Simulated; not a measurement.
# SrBr2: the cost of one run

Method: DFT PBE, scalar-relativistic, plane waves, PAW.

## 1. The system as given

Symmetry: P6_3/mmc, No. 194, hexagonal system. Conventional cell: a = 5.574 Å, b = 5.574 Å, c = 8.962 Å, α = 90.00°, β = 90.00°, γ = 120.00°. Sr (site symmetry -6m2) has 12 Br at 3.68 to 4.19 Å as nearest neighbours. Around Br (site symmetry 3m) lie 4 Br at 3.34 to 3.58 Å and 6 Sr at 3.68 to 4.19 Å.

As a file:

```cif
data_structure
_symmetry_space_group_name_H-M 'P 1'
_symmetry_Int_Tables_number 1
_cell_length_a 5.5743
_cell_length_b 5.5743
_cell_length_c 8.9615
_cell_angle_alpha 90.000
_cell_angle_beta 90.000
_cell_angle_gamma 120.000
_cell_volume 241.16
loop_
_atom_site_label
_atom_site_type_symbol
_atom_site_fract_x
_atom_site_fract_y
_atom_site_fract_z
_atom_site_occupancy
Sr1 Sr 0.00000 0.00000 0.25000 1
Sr2 Sr 0.00000 0.00000 0.75000 1
Br1 Br 0.33333 0.66667 0.45000 1
Br2 Br 0.66667 0.33333 0.95000 1
Br3 Br 0.33333 0.66667 0.05000 1
Br4 Br 0.66667 0.33333 0.55000 1
```

(A quick probe on a coarse mesh, which set the mesh and smearing, is not shown.)

## 3. Rough relaxation on the coarse mesh

input.yaml

```yaml
crystal:
  lattice:
    - [5.5743343939, 0.0, 0.0]
    - [-2.787167197, 4.8275151944, 0.0]
    - [0.0, 0.0, 8.9615464547]
  atoms:
    - { symbol: Sr, position: [0.0, 0.0, 0.25] }
    - { symbol: Sr, position: [0.0, 0.0, 0.75] }
    - { symbol: Br, position: [0.3333333333, 0.6666666667, 0.45] }
    - { symbol: Br, position: [0.6666666667, 0.3333333333, 0.95] }
    - { symbol: Br, position: [0.3333333333, 0.6666666667, 0.05] }
    - { symbol: Br, position: [0.6666666667, 0.3333333333, 0.55] }
basis:
  ecutwfc: 420
kpoints:
  mp_grid: { grid: [6, 6, 2] }
hamiltonian:
  xc: pbe
scf:
  occupations: { method: gaussian, width: 0.1 }
  lower_state_search: "off"
output:
  forces: true
  stress: true
  eigenvalues: true
relax:
  adjacent_minimum: "off"
  f_tol: 0.04
  max_steps: 70
  cell: { stress_tol: 0.4 }
```

Started as:

```
$ dft run input.yaml --threads 1 --pin off --max-ram 2560MiB --backend cpu --events-out ev --progress --plain --runs-dir out
```

**Question.** How long does this run take on 1 thread of Intel Xeon 6975P-C (Granite Rapids), shared host, and how much memory does it need?

About 48 s, with a peak of 0.49 GiB.
